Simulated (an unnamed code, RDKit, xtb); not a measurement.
# C3H7FO4S: which of the isomers drawn lies lowest?

Which of a sample of isomers of C3H7FO4S is the most stable in the gas at 298.15 K, and what are its properties? The sample is small against all isomers, and the most stable one of this formula need not be in it.

Plan: many cheap relaxations first (GFN2-xTB), then density-functional screening, relaxation at PBE-D3(BJ)/def2-SVP, vibrations (at GFN2-xTB) and a final energy. The numbers are computed, not measured.

### 1 Drawing up candidates

Isomers were taken from a list of plausible structures; this is a sample, not all of them. That gives 7 candidates.

```tsv
label	SMILES	spin
c028	O=S(=O)(CCO)OCF	singlet
c084	CO[C@H](F)OS(C)(=O)=O	singlet
c187	CCO[C@H](F)S(=O)(=O)O	singlet
c259	COCS(=O)(=O)OCF	singlet
c276	CO[C@H](F)S(=O)(=O)OC	singlet
c499	CO[C@H](F)CS(=O)(=O)O	singlet
c636	COC[C@H](F)S(=O)(=O)O	singlet
```

Candidates are built by distance geometry, with a force field where one applies, in up to four conformers (letters a to d).

### 2 Search with GFN2-xTB

All 25 starts are relaxed the same way. One of them, c028d (taken from a list of plausible isomers, embedded by distance geometry and MMFF94), in full:

The input, start.xyz:

```xyz
16
c028d
C      0.455821     0.946927     0.926779
C      1.513647     0.328808     1.756347
C     -1.809110     0.173521    -2.156063
F     -2.895479     0.988583    -2.446064
O     -0.375737    -1.351180    -0.010086
O      1.129469     0.035059    -1.462701
O      1.011383    -0.694544     2.674995
O     -1.197643     0.734629    -1.020726
S      0.083077    -0.117451    -0.486916
H     -0.479421     1.082859     1.478144
H      0.744449     1.866325     0.487316
H      2.353717    -0.158669     1.186394
H      2.001337     1.039154     2.372282
H      0.710739    -1.405390     2.129962
H     -1.155417     0.162527    -3.063171
H     -2.207902    -0.830169    -1.963452
```

Run with:

```console
$ xtb start.xyz --gfn 2 --opt
```

What it wrote, cut to the lines that bear on the results:

```text
* xtb version 6.7.1
[...]
          :  # basis functions                  49          :
[...]
          :  # electrons                        56          :
[...]
          :  Hamiltonian                  GFN2-xTB          :
[...]
          :  net charge                          0          :
          :  unpaired electrons                  0          :
[...]
   *** convergence criteria satisfied after 12 iterations ***
[...]
   *** GEOMETRY OPTIMIZATION CONVERGED AFTER 48 ITERATIONS ***
[...]
   *** convergence criteria satisfied after 3 iterations ***
[...]
         ::                     SUMMARY                     ::
         :::::::::::::::::::::::::::::::::::::::::::::::::::::
         :: total energy             -34.243327655908 Eh    ::
         :: gradient norm              0.000733255616 Eh/a0 ::
         :: HOMO-LUMO gap              7.127777409627 eV    ::
         ::.................................................::
         :: SCC energy               -34.457676494003 Eh    ::
         :: -> isotropic ES            0.098131609280 Eh    ::
         :: -> anisotropic ES         -0.011023161773 Eh    ::
         :: -> anisotropic XC         -0.007035423422 Eh    ::
         :: -> dispersion             -0.012571018709 Eh    ::
         :: repulsion energy           0.214348838095 Eh    ::
         :: add. restraining           0.000000000000 Eh    ::
         :: total charge               0.000000000000 e     ::
         :::::::::::::::::::::::::::::::::::::::::::::::::::::
[...]
        28        2.0000           -0.4340820             -11.8120 (HOMO)
        29                         -0.1721410              -4.6842 (LUMO)
[...]
     #   Z          covCN         q      C6AA      α(0)
     1   6          3.796    -0.186    24.148     6.997
     2   6          3.748     0.071    19.451     6.290
     3   6          3.661     0.239    17.131     5.938
     4   9          0.783    -0.247    11.730     4.046
     5   8          0.860    -0.578    25.576     6.780
     6   8          0.860    -0.592    25.932     6.828
     7   8          1.656    -0.434    21.518     6.262
     8   8          1.709    -0.416    21.148     6.209
     9  16          3.799     1.337    97.513    16.620
    10   1          0.925     0.100     1.781     2.087
    11   1          0.925     0.095     1.828     2.114
    12   1          0.923     0.036     2.496     2.471
    13   1          0.924     0.083     1.950     2.184
    14   1          0.804     0.318     0.670     1.286
[...]
molecular dipole:
                 x           y           z       tot (Debye)
 q only:       -0.457       0.910      -0.126
   full:       -0.710       0.900      -0.489       3.169
molecular quadrupole (traceless):
[...]
          | TOTAL ENERGY              -34.243327655908 Eh   |
          | GRADIENT NORM               0.000733255616 Eh/α |
          | HOMO-LUMO GAP               7.127777409627 eV   |
           -------------------------------------------------
[...]
```

### 3 Distinct minima at GFN2-xTB

25 of the 25 relaxations converged; 1 ended on a minimum already found. 24 distinct structures remain, the lowest 22 here:

```tsv
label	start	SMILES after	spin	energy (kcal/mol)
c084b	drawn	CO[C@H](F)OS(C)(=O)=O	singlet	0.0
c084c	drawn	CO[C@H](F)OS(C)(=O)=O	singlet	1.0
c028d	drawn	O=S(=O)(CCO)OCF	singlet	2.1
c084a	drawn	CO[C@H](F)OS(C)(=O)=O	singlet	2.2
c499a	drawn	CO[C@H](F)CS(=O)(=O)O	singlet	5.0
c499b	drawn	CO[C@H](F)CS(=O)(=O)O	singlet	5.8
c028c	drawn	O=S(=O)(CCO)OCF	singlet	8.1
c499c	drawn	CO[C@H](F)CS(=O)(=O)O	singlet	8.3
c028b	drawn	O=S(=O)(CCO)OCF	singlet	8.6
c259a	drawn	COCS(=O)(=O)OCF	singlet	8.7
c187b	drawn	CCO[C@H](F)S(=O)(=O)O	singlet	9.5
c259d	drawn	COCS(=O)(=O)OCF	singlet	9.7
c259c	drawn	COCS(=O)(=O)OCF	singlet	9.8
c187c	drawn	CCO[C@H](F)S(=O)(=O)O	singlet	10.1
c187a	drawn	CCO[C@H](F)S(=O)(=O)O	singlet	10.9
c028a	drawn	O=S(=O)(CCO)OCF	singlet	13.7
c276d	drawn	CO[C@H](F)S(=O)(=O)OC	singlet	13.9
c276b	drawn	CO[C@H](F)S(=O)(=O)OC	singlet	14.0
c276a	drawn	CO[C@H](F)S(=O)(=O)OC	singlet	14.5
c636c	drawn	COC[C@H](F)S(=O)(=O)O	singlet	15.0
c636a	drawn	COC[C@H](F)S(=O)(=O)O	singlet	15.3
c636d	drawn	COC[C@H](F)S(=O)(=O)O	singlet	15.3
```

### 4 Second filter: single points

A choice of the minima (the low ones first, few conformers of a pattern, up to a cap) and the lowest that fell apart get a single point at r2SCAN-D4/def2-SVP on the tight-binding geometry, and one at HF/STO-3G for comparison. The lowest singlets are also tried as triplets at the same geometry (label ending in t). Within 30 kcal/mol but not screened, among others: c084a, c499c, c028b, c259c, c187a, c028a, c276a, c636d, c636b, c276c. The first, c084b:

The input, input.yaml:

```yaml
basis:
  gaussian:
    orbitals: def2-SVP
crystal:
  periodic: [false, false, false]
  atoms:
    - {symbol: C, position_ang: [2.992288, 1.330334, -1.437900]}
    - {symbol: C, position_ang: [0.836267, 0.732746, -0.801186]}
    - {symbol: C, position_ang: [-2.403558, 1.699211, -0.665854]}
    - {symbol: F, position_ang: [-0.059214, -0.284252, -0.968650]}
    - {symbol: O, position_ang: [1.877807, 0.470704, -1.629554]}
    - {symbol: O, position_ang: [0.209674, 1.915448, -1.123128]}
    - {symbol: O, position_ang: [-0.967305, 3.868893, -0.237395]}
    - {symbol: O, position_ang: [-0.552354, 1.943566, 1.229052]}
    - {symbol: S, position_ang: [-0.904321, 2.461605, -0.053496]}
    - {symbol: H, position_ang: [3.752298, 0.973242, -2.127803]}
    - {symbol: H, position_ang: [3.355347, 1.265297, -0.407425]}
    - {symbol: H, position_ang: [2.728386, 2.364846, -1.668435]}
    - {symbol: H, position_ang: [1.110734, 0.733319, 0.272266]}
    - {symbol: H, position_ang: [-2.511156, 2.000717, -1.698201]}
    - {symbol: H, position_ang: [-2.303458, 0.627065, -0.570302]}
    - {symbol: H, position_ang: [-3.222972, 2.070938, -0.065306]}
hamiltonian:
  xc: r2scan
  dispersion: d4
scf:
  lower_state_search: "off"
```

Run with:

```console
$ dft run input.yaml --threads 4 --pin off --max-ram 7830MiB --events-out events.jsonl --progress --plain --runs-dir runs
```

What it wrote, cut to the lines that bear on the results:

```text
Warning: RAYON_NUM_THREADS=4 ignored (pool sized by the plan → 4); use --threads N
Functional definition: r2SCAN
  name "r2SCAN"
[...]
1805 factors; their error is unknown
[...]
mean field -24941.53685946 eV, -916.5845736042 hartree, gradient 2.8e-6 eV, S^2 0.000000; 0 other end points of the search recorded, 0 dependent functions left out
reference -24941.53686916 eV, -916.5845739606 hartree; 41, 41 occupied and 124, 124 virtual orbitals, 1805 factors
Total energy: -24941.64605486 eV, -916.5885864613 hartree
Checks for a lower state left out: stability, starts, cluster_reference, orbital_swaps, neighbouring_geometries, increment
```

Run time: 2.7 s. Hardware: 4 threads of Arm Neoverse V1, shared host; peak memory 0.24 GiB.

Relative energies in kcal/mol, each column from its lowest structure that stays in one piece:

```tsv
label	SMILES	spin	GFN2-xTB	HF/STO-3G	r2SCAN-D4/def2-SVP
c084b	CO[C@H](F)OS(C)(=O)=O	singlet	0.0	0.5	0.0
c084c	CO[C@H](F)OS(C)(=O)=O	singlet	1.0	0.0	1.5
c028d	O=S(=O)(CCO)OCF	singlet	2.1	7.0	2.7
c499b	CO[C@H](F)CS(=O)(=O)O	singlet	5.8	14.1	2.9
c499a	CO[C@H](F)CS(=O)(=O)O	singlet	5.0	12.0	3.3
c028c	O=S(=O)(CCO)OCF	singlet	8.1	11.8	6.6
c187c	CCO[C@H](F)S(=O)(=O)O	singlet	10.1	15.2	8.4
c187b	CCO[C@H](F)S(=O)(=O)O	singlet	9.5	18.6	8.7
c636a	COC[C@H](F)S(=O)(=O)O	singlet	15.3	23.5	15.6
c259a	COCS(=O)(=O)OCF	singlet	8.7	9.6	15.7
c636c	COC[C@H](F)S(=O)(=O)O	singlet	15.0	22.7	16.3
c259d	COCS(=O)(=O)OCF	singlet	9.7	8.4	16.5
c276d	CO[C@H](F)S(=O)(=O)OC	singlet	13.9	16.1	18.5
c276b	CO[C@H](F)S(=O)(=O)OC	singlet	14.0	15.9	18.8
c028dt	O=S(=O)(CCO)OCF	triplet	–	–	175.0
c084bt	CO[C@H](F)OS(C)(=O)=O	triplet	–	–	179.5
```

### 5 Refinement at PBE-D3(BJ)/def2-SVP

6 candidates are relaxed at PBE-D3(BJ)/def2-SVP (chosen among the lowest in one piece, one conformer a pattern). The first, c084b:

input.yaml: that of step 4 with these lines changed.

```diff
@@ -1,4 +1,3 @@
 basis:
-  gaussian:
-    orbitals: def2-SVP
+  gaussian: {orbitals: def2-SVP}
 crystal:
@@ -22,6 +21,5 @@
     - {symbol: H, position_ang: [-3.222972, 2.070938, -0.065306]}
-hamiltonian:
-  xc: r2scan
-  dispersion: d4
-scf:
-  lower_state_search: "off"
+magnetization: {spin_polarized: false, initial_magnetization: 0}
+hamiltonian: {xc: {name: PBE}, dispersion: d3bj}
+scf: {lower_state_search: off}
+relax: {f_tol: 0.006}
```

Run with:

```console
$ dft run input.yaml --threads 4 --pin off --max-ram 7830MiB --events-out events.jsonl --progress --plain --runs-dir runs
```

What it wrote, cut to the lines that bear on the results:

```text
Warning: RAYON_NUM_THREADS=4 ignored (pool sized by the plan → 4); use --threads N
[...]
Functional definition: PBE
  name "PBE"
[...]
1805 factors; their error is unknown
[...]
mean field -24929.46660749 eV, -916.1410000261 hartree, gradient 3.8e-6 eV, S^2 0.000000; 0 other end points of the search recorded, 0 dependent functions left out
[...]
reference -24929.46664317 eV, -916.1410013371 hartree; 41, 41 occupied and 124, 124 virtual orbitals, 1805 factors
relax step   1: F+E_penalty+E_count = -24929.85664290 eV  Δ(F+E_penalty+E_count) = +0.000e0 eV  max|allowed force component| = 2.941e0 eV/Å  Δτ_max = 0.0000 Å  (23 SCF iters, accepted)
[...]
relax step   3: F+E_penalty+E_count = -24930.16882390 eV  Δ(F+E_penalty+E_count) = -7.428e-2 eV  max|allowed force component| = 3.001e-1 eV/Å  Δτ_max = 0.0846 Å  (21 SCF iters, accepted)
[...]
Atom 7 at    -0.487235     2.074661     1.239460 Å, force     0.000051     0.001001    -0.000303 eV/Å
Atom 8 at    -0.882860     2.531014    -0.104441 Å, force    -0.002044    -0.000364    -0.000612 eV/Å
Atom 9 at     3.818833     1.091675    -2.047280 Å, force     0.000172    -0.000095    -0.000156 eV/Å
Atom 10 at     3.320681     1.208998    -0.313281 Å, force    -0.000288    -0.000220     0.000062 eV/Å
Atom 11 at     2.700868     2.411052    -1.515624 Å, force    -0.000083     0.000020     0.000169 eV/Å
Atom 12 at     1.041319     0.613351     0.202466 Å, force    -0.000082    -0.000079    -0.000136 eV/Å
Atom 13 at    -2.622761     1.987261    -1.631580 Å, force    -0.000249     0.000551    -0.000281 eV/Å
Atom 14 at    -2.258850     0.622249    -0.475796 Å, force     0.000716    -0.000161     0.000032 eV/Å
Atom 15 at    -3.194410     2.083161     0.097192 Å, force    -0.000185    -0.000080     0.000121 eV/Å
Dipole moment:    -0.067951    -0.229050    -0.058575 e Å
Checks for a lower state left out: stability, starts, cluster_reference, orbital_swaps, neighbouring_geometries, increment
```

It took 18 s on 4 threads of Arm Neoverse V1, shared host; peak memory 0.23 GiB.

Energy change by step (eV): 0.0000, -0.2379, -0.3122, -0.3177, -0.3214, -0.3219, -0.3227, -0.3229, -0.3229, -0.3229.

After the run. Bond lengths: C2–F4 1.368 Å, C1–O5 1.424 Å, C2–O5 1.361 Å, C2–O6 1.424 Å, C3–S9 1.796 Å, O6–S9 1.691 Å, O7–S9 1.463 Å, O8–S9 1.473 Å, C1–H10 1.105 Å, C1–H11 1.114 Å, C1–H12 1.111 Å, C2–H13 1.117 Å, C3–H14 1.104 Å, C3–H15 1.104 Å, C3–H16 1.106 Å. Some angles: F4–C2–O5 107.2°, F4–C2–O6 108.6°, O5–C2–O6 108.4°, C1–O5–C2 114.0°, C2–O6–S9 117.9°, C3–S9–O6 99.8°, C3–S9–O7 109.8°, C3–S9–O8 109.3°, O6–S9–O7 104.6°, O6–S9–O8 108.4°.

### 6 After refinement

```tsv
label	spin	r2SCAN-D4/def2-SVP (kcal/mol)	PBE-D3(BJ)/def2-SVP, relaxed (kcal/mol)	time
c084b	singlet	0.0	0.0	18 s
c028d	singlet	2.7	1.4	20 s
c499b	singlet	2.9	2.0	40 s
c187c	singlet	8.4	5.8	38 s
c259a	singlet	15.7	13.4	28 s
c636a	singlet	15.6	14.3	21 s
```

c084b: Bond lengths: C2–F4 1.368 Å, C1–O5 1.424 Å, C2–O5 1.361 Å, C2–O6 1.424 Å, C3–S9 1.796 Å, O6–S9 1.691 Å, O7–S9 1.463 Å, O8–S9 1.473 Å, C1–H10 1.105 Å, C1–H11 1.114 Å, C1–H12 1.111 Å, C2–H13 1.117 Å, C3–H14 1.104 Å, C3–H15 1.104 Å, C3–H16 1.106 Å. Some angles: F4–C2–O5 107.2°, F4–C2–O6 108.6°, O5–C2–O6 108.4°, C1–O5–C2 114.0°, C2–O6–S9 117.9°, C3–S9–O6 99.8°, C3–S9–O7 109.8°, C3–S9–O8 109.3°, O6–S9–O7 104.6°, O6–S9–O8 108.4°.

c028d: Bond lengths: C1–C2 1.537 Å, C3–F4 1.380 Å, C2–O7 1.401 Å, C3–O8 1.403 Å, C1–S9 1.808 Å, O5–S9 1.474 Å, O6–S9 1.473 Å, O8–S9 1.697 Å, C1–H10 1.107 Å, C1–H11 1.107 Å, C2–H12 1.120 Å, C2–H13 1.111 Å, O7–H14 0.982 Å, C3–H15 1.111 Å, C3–H16 1.110 Å. Some angles: C1–C2–O7 113.1°, C2–C1–S9 109.4°, F4–C3–O8 110.4°, C3–O8–S9 116.2°, C1–S9–O5 108.1°, C1–S9–O6 110.6°, C1–S9–O8 102.0°, O5–S9–O6 121.7°, O5–S9–O8 104.1°, O6–S9–O8 108.5°.

c499b: Bond lengths: C2–C3 1.521 Å, C2–F4 1.402 Å, C1–O5 1.424 Å, C2–O5 1.371 Å, C3–S9 1.815 Å, O6–S9 1.468 Å, O7–S9 1.474 Å, O8–S9 1.656 Å, C1–H10 1.105 Å, C1–H11 1.114 Å, C1–H12 1.111 Å, C2–H13 1.117 Å, C3–H14 1.107 Å, C3–H15 1.106 Å, O8–H16 0.982 Å. Some angles: C2–C3–S9 113.2°, C3–C2–F4 107.3°, C3–C2–O5 108.9°, F4–C2–O5 111.0°, C1–O5–C2 114.4°, C3–S9–O6 107.7°, C3–S9–O7 108.0°, C3–S9–O8 102.5°, O6–S9–O7 122.8°, O6–S9–O8 107.0°.

c187c: Bond lengths: C1–C2 1.518 Å, C3–F4 1.371 Å, C2–O5 1.445 Å, C3–O5 1.351 Å, C3–S9 1.887 Å, O6–S9 1.471 Å, O7–S9 1.468 Å, O8–S9 1.663 Å, C1–H10 1.109 Å, C1–H11 1.108 Å, C1–H12 1.108 Å, C2–H13 1.108 Å, C2–H14 1.114 Å, C3–H15 1.116 Å, O8–H16 0.982 Å. Some angles: C1–C2–O5 112.0°, F4–C3–O5 110.5°, F4–C3–S9 105.6°, O5–C3–S9 110.4°, C2–O5–C3 117.5°, C3–S9–O6 109.7°, C3–S9–O7 107.5°, C3–S9–O8 99.2°, O6–S9–O7 123.4°, O6–S9–O8 109.2°.

### 7 Vibrations and thermal terms

The lowest few in one piece go on as finalists (c259a, c636a drop out). In this search the thermal terms come from GFN2-xTB at its own nearest minimum. The first, c084b:

The input, start.xyz:

```xyz
16
c084b
C      2.986761     1.348071    -1.367128
C      0.817532     0.624872    -0.891699
C     -2.406953     1.711288    -0.584275
F     -0.036032    -0.405737    -1.175188
O      1.910593     0.473289    -1.688990
O      0.177627     1.851001    -1.232505
O     -0.946649     3.947472    -0.464646
O     -0.487235     2.074661     1.239460
S     -0.882860     2.531014    -0.104441
H      3.818833     1.091675    -2.047280
H      3.320681     1.208998    -0.313281
H      2.700868     2.411052    -1.515624
H      1.041319     0.613351     0.202466
H     -2.622761     1.987261    -1.631580
H     -2.258850     0.622249    -0.475796
H     -3.194410     2.083161     0.097192
```

Run with:

```console
$ xtb start.xyz --gfn 2 --ohess tight
```

What it wrote, cut to the lines that bear on the results:

```text
* xtb version 6.7.1
[...]
          :  # basis functions                  49          :
[...]
          :  # electrons                        56          :
[...]
          :  Hamiltonian                  GFN2-xTB          :
[...]
          :  net charge                          0          :
          :  unpaired electrons                  0          :
[...]
   *** convergence criteria satisfied after 12 iterations ***
[...]
   *** GEOMETRY OPTIMIZATION CONVERGED AFTER 18 ITERATIONS ***
[...]
   *** convergence criteria satisfied after 3 iterations ***
[...]
         ::                     SUMMARY                     ::
         :::::::::::::::::::::::::::::::::::::::::::::::::::::
         :: total energy             -34.246709540495 Eh    ::
         :: gradient norm              0.000132915950 Eh/a0 ::
         :: HOMO-LUMO gap              7.967769536721 eV    ::
         ::.................................................::
         :: SCC energy               -34.464723935705 Eh    ::
         :: -> isotropic ES            0.098085530453 Eh    ::
         :: -> anisotropic ES         -0.013375992619 Eh    ::
         :: -> anisotropic XC         -0.007346968974 Eh    ::
         :: -> dispersion             -0.011979347638 Eh    ::
         :: repulsion energy           0.218014395210 Eh    ::
         :: add. restraining           0.000000000000 Eh    ::
         :: total charge               0.000000000000 e     ::
         :::::::::::::::::::::::::::::::::::::::::::::::::::::
[...]
        28        2.0000           -0.4521315             -12.3031 (HOMO)
        29                         -0.1593214              -4.3354 (LUMO)
[...]
molecular dipole:
                 x           y           z       tot (Debye)
 q only:       -0.167      -0.356      -0.406
   full:       -0.137      -0.407      -0.394       1.482
molecular quadrupole (traceless):
[...]
          | TOTAL ENERGY              -34.246709540495 Eh   |
          | TOTAL ENTHALPY            -34.124624265795 Eh   |
          | TOTAL FREE ENERGY         -34.172776896315 Eh   |
          | GRADIENT NORM               0.000132964996 Eh/α |
[...]
```

### 8 Zero-point energy and free-energy terms

As xtb prints them, at 298.15 K, with its own treatment of low modes:

```tsv
label	SMILES	spin	lowest mode (cm⁻¹)	zero-point (kcal/mol)	G − E (kcal/mol)
c084b	CO[C@H](F)OS(C)(=O)=O	singlet	35	69.3	46.4
c028d	O=S(=O)(CCO)OCF	singlet	40	70.2	47.8
c499b	CO[C@H](F)CS(=O)(=O)O	singlet	28	69.0	46.3
c187c	CCO[C@H](F)S(=O)(=O)O	singlet	38	69.6	47.1
```

### 9 Last filter: a higher level

Each finalist gets a single point at CCSD(T)/def2-SVP + MP2/def2-TZVPP - MP2/def2-SVP.

c084b, CCSD(T)/def2-SVP:

The input, input.yaml:

```yaml
crystal:
  periodic: [false, false, false]
  atoms:
    - {symbol: C, position_ang: [2.986761, 1.348071, -1.367128]}
    - {symbol: C, position_ang: [0.817532, 0.624872, -0.891699]}
    - {symbol: C, position_ang: [-2.406953, 1.711288, -0.584275]}
    - {symbol: F, position_ang: [-0.036032, -0.405737, -1.175188]}
    - {symbol: O, position_ang: [1.910593, 0.473289, -1.688990]}
    - {symbol: O, position_ang: [0.177627, 1.851001, -1.232505]}
    - {symbol: O, position_ang: [-0.946649, 3.947472, -0.464646]}
    - {symbol: O, position_ang: [-0.487235, 2.074661, 1.239460]}
    - {symbol: S, position_ang: [-0.882860, 2.531014, -0.104441]}
    - {symbol: H, position_ang: [3.818833, 1.091675, -2.047280]}
    - {symbol: H, position_ang: [3.320681, 1.208998, -0.313281]}
    - {symbol: H, position_ang: [2.700868, 2.411052, -1.515624]}
    - {symbol: H, position_ang: [1.041319, 0.613351, 0.202466]}
    - {symbol: H, position_ang: [-2.622761, 1.987261, -1.631580]}
    - {symbol: H, position_ang: [-2.258850, 0.622249, -0.475796]}
    - {symbol: H, position_ang: [-3.194410, 2.083161, 0.097192]}
basis:
  gaussian: {orbitals: def2-SVP}
correlation: {method: ccsd_t, frozen_orbitals: {C: 1, O: 1, S: 5, H: 0, F: 1}}
```

Run with:

```console
$ dft run input.yaml --threads 4 --pin off --max-ram 7830MiB --events-out events.jsonl --progress --plain --runs-dir runs
```

What it wrote, cut to the lines that bear on the results:

```text
Warning: RAYON_NUM_THREADS=4 ignored (pool sized by the plan → 4); use --threads N
Functional definition: HF
  name "HF"
[...]
1604 factors; integrals over basis functions are off by at most 1.4e-3 eV
[...]
mean field -24856.40193390 eV, -913.4559227964 hartree, gradient 1.5e-6 eV, S^2 0.000000; 0 other end points of the search recorded, 0 dependent functions left out
13 core orbitals not correlated: weight in the atoms' cores, before any rotation towards them, 1.000 or more for the frozen orbitals, at most 0.000 for the correlated occupied ones
reference -24856.40193390 eV, -913.4559227964 hartree; 28, 28 occupied and 124, 124 virtual orbitals, 1604 factors
second order -40.55340155 eV of doubles, -0.00000000 eV of singles
cycle   1  -40.41981213 eV  change    1.3e-1 eV  update   1.7e-1
[...]
cycle   9  -41.80487194 eV  change   -3.3e-5 eV  update   4.0e-5
perturbative correction -1.24976338 eV, -0.0459279571 hartree
Total energy: -24899.45656922 eV, -915.0381514611 hartree
```

It took 96 s on 4 threads of Arm Neoverse V1, shared host; peak memory 2 GiB.

[end of part 1 of 2]
